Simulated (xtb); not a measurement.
# ZrH2O2F2 (SMILES [OH][Zr]([OH])([F])[F]) at GFN1-xTB

Aim: the energy change on altering one bond length of ZrH2O2F2 at GFN1-xTB, from 2 runs. 

Program for the calculation: xtb 6.7.1.

5 further runs of the same task are left out: 5 set aside as unsound or not needed.

## (1) The molecule

ZrH2O2F2 has 7 atoms, charge 0, and is taken as a singlet. As SMILES, `[OH][Zr]([OH])([F])[F]`. Geometry: a GFN2-xTB relaxation, a rough one for these elements and not checked as a minimum. This is one conformer, not always the lowest.

Bond lengths: O1–Zr2 1.863 Å, Zr2–O3 1.867 Å, Zr2–F4 1.866 Å, Zr2–F5 1.867 Å, O1–H6 0.963 Å, O3–H7 0.968 Å. Angles: O1–Zr2–O3 107.5°, O1–Zr2–F4 112.9°, O1–Zr2–F5 113.4°, O3–Zr2–F4 112.1°, O3–Zr2–F5 101.5°, F4–Zr2–F5 108.9°, Zr2–O1–H6 136.2°, Zr2–O3–H7 122.6°.

## (2) Energy and gradient at GFN1-xTB

The input, detailed.inp:

```
$chrg 0
$spin 0
$end
```

The input, coord:

```
$coord angs
    -1.2503400    -1.0314200    -0.6293900  O
     0.3537000    -0.3226100    -0.0007800  Zr
    -0.0390800     1.2942800     0.8469500  O
     1.2750200    -1.4965000     1.1198900  F
     1.5017100     0.2394800    -1.3621500  F
    -2.1860800    -0.8202300    -0.5408000  H
     0.3450700     2.1370000     0.5662800  H
$end
```

On the command line:

```sh
$ xtb --gfn 1 --input detailed.inp --grad -- coord > xtb.out
```

The log of the run:

```text
* xtb version 6.7.1
[...]
          :  # basis functions                  30          :
[...]
          :  # electrons                        32          :
[...]
          :  Hamiltonian                  GFN1-xTB          :
[...]
          :  net charge                          0          :
          :  unpaired electrons                  0          :
[...]
   *** convergence criteria satisfied after 13 iterations ***
[...]
         ::                     SUMMARY                     ::
         :::::::::::::::::::::::::::::::::::::::::::::::::::::
         :: total energy             -22.400310148233 Eh    ::
         :: gradient norm              0.026307574130 Eh/a0 ::
         :: HOMO-LUMO gap              4.618890637600 eV    ::
         ::.................................................::
         :: SCC energy               -22.485446676324 Eh    ::
         :: -> electrostatic           0.212137492579 Eh    ::
         :: repulsion energy           0.086715687051 Eh    ::
         :: dispersion energy         -0.001579158960 Eh    ::
         :: halogen bond corr.         0.000000000000 Eh    ::
         :: add. restraining           0.000000000000 Eh    ::
         :: total charge               0.000000000000 e     ::
         :::::::::::::::::::::::::::::::::::::::::::::::::::::
[...]
        16        2.0000           -0.4818934             -13.1130 (HOMO)
        17                         -0.3121523              -8.4941 (LUMO)
[...]
     #   Z sym  total        # sym  WBO       # sym  WBO       # sym  WBO
 ---------------------------------------------------------------------------
     1   8 O    2.014 --     2 Zr   1.128     6 H    0.815
     2  40 Zr   4.243 --     1 O    1.128     3 O    1.127     4 F    0.952
                             5 F    0.946
     3   8 O    2.007 --     2 Zr   1.127     7 H    0.811
     4   9 F    1.021 --     2 Zr   0.952
     5   9 F    1.012 --     2 Zr   0.946
     6   1 H    0.863 --     1 O    0.815
     7   1 H    0.864 --     3 O    0.811
 ---------------------------------------------------------------------------
[...]
          | TOTAL ENERGY              -22.400310148233 Eh   |
          | GRADIENT NORM               0.026307574130 Eh/α |
          | HOMO-LUMO GAP               4.618890637600 eV   |
           -------------------------------------------------
[...]
```

Standard error:

```text
normal termination of xtb
```

Run time: 0.029 s. Hardware: 1 thread of Intel Xeon 6975P-C (Granite Rapids), shared host.

## (3) The distorted shape

The input, .CHRG:

```
0
```

The input, .UHF:

```
0
```

The input, mol.coord:

```
$coord
     -2.580608106063     -2.426912900895     -1.030238998897  o
      0.450588186882     -1.087456126499      0.157661740304  zr
     -0.291658440349      1.968023147147      1.759639267933  o
      2.191630660022     -3.305786726936      2.275421116388  f
      2.620012675214     -0.025259969108     -2.414954713978  f
     -4.348900429920     -2.027821640635     -0.862828161517  h
      0.652087793825      4.038344728325      1.070114109853  h
$end
```

On the command line:

```sh
$ xtb mol.coord --gfn1 --json --grad > out.txt
```

The log of the run:

```text
* xtb version 6.7.1
[...]
[WARNING] Please study the warnings concerning your input carefully
-1- prog_main_parseArguments: The use of '--gfn1' is discouraged, please use '--gfn 1' next time
########################################################################
[...]
          :  # basis functions                  30          :
[...]
          :  # electrons                        32          :
[...]
          :  Hamiltonian                  GFN1-xTB          :
[...]
          :  net charge                          0          :
          :  unpaired electrons                  0          :
[...]
   *** convergence criteria satisfied after 13 iterations ***
[...]
         ::                     SUMMARY                     ::
         :::::::::::::::::::::::::::::::::::::::::::::::::::::
         :: total energy             -22.360685900684 Eh    ::
         :: gradient norm              0.153914706348 Eh/a0 ::
         :: HOMO-LUMO gap              4.555484657973 eV    ::
         ::.................................................::
         :: SCC energy               -22.429508125232 Eh    ::
         :: -> electrostatic           0.214759115815 Eh    ::
         :: repulsion energy           0.070451195223 Eh    ::
         :: dispersion energy         -0.001628970675 Eh    ::
         :: halogen bond corr.         0.000000000000 Eh    ::
         :: add. restraining           0.000000000000 Eh    ::
         :: total charge              -0.000000000000 e     ::
         :::::::::::::::::::::::::::::::::::::::::::::::::::::
[...]
        16        2.0000           -0.4794288             -13.0459 (HOMO)
        17                         -0.3120179              -8.4904 (LUMO)
[...]
     #   Z sym  total        # sym  WBO       # sym  WBO       # sym  WBO
 ---------------------------------------------------------------------------
     1   8 o    2.011 --     2 zr   1.123     6 h    0.815
     2  40 zr   4.249 --     3 o    1.141     1 o    1.123     4 f    0.948
                             5 f    0.938
     3   8 o    2.037 --     2 zr   1.141     7 h    0.821
     4   9 f    1.018 --     2 zr   0.948
     5   9 f    1.005 --     2 zr   0.938
     6   1 h    0.864 --     1 o    0.815
     7   1 h    0.884 --     3 o    0.821
 ---------------------------------------------------------------------------
[...]
          | TOTAL ENERGY              -22.360685900684 Eh   |
          | GRADIENT NORM               0.153914706348 Eh/α |
          | HOMO-LUMO GAP               4.555484657973 eV   |
           -------------------------------------------------
[...]
```

Standard error:

```text
normal termination of xtb
```

Run time: 0.029 s. Hardware: 1 thread of Intel Xeon 6975P-C (Granite Rapids), shared host.

## (4) Results

Level: GFN1-xTB.

| quantity | value |
| --- | --- |
| first shape: total energy | -22.40031 Eh |
| first shape: dipole moment | 3.21 D |
| first shape: HOMO energy | -13.11 eV |
| first shape: LUMO energy | -8.49 eV |
| first shape: HOMO–LUMO gap | 4.62 eV |
| first shape: dispersion energy | -4.15 kJ/mol |
| first shape: largest force on an atom | 0.931 eV/Å |
| distorted shape: total energy | -22.36069 Eh |
| distorted shape: dipole moment | 3.32 D |
| distorted shape: HOMO energy | -13.05 eV |
| distorted shape: LUMO energy | -8.49 eV |
| distorted shape: HOMO–LUMO gap | 4.56 eV |
| distorted shape: dispersion energy | -4.28 kJ/mol |
| distorted shape: largest force on an atom | 5.533 eV/Å |
| energy change with the O3–H7 bond stretched from 0.968 to 1.258 Å | 1.078 eV |

**Reading.** With the O3–H7 bond stretched from 0.968 to 1.258 Å the energy rises by 1.08 eV (25 kcal/mol). The first shape isn't relaxed at this level, so the change isn't measured from a minimum. The largest force (first shape) is 0.93 eV/Å: the shape isn't a stationary point for this species at this level. Mulliken charges (first shape) run from -0.67 on O3 to +1.48 on Zr2. Mulliken charges (distorted shape) run from -0.67 on O1 to +1.48 on Zr2.
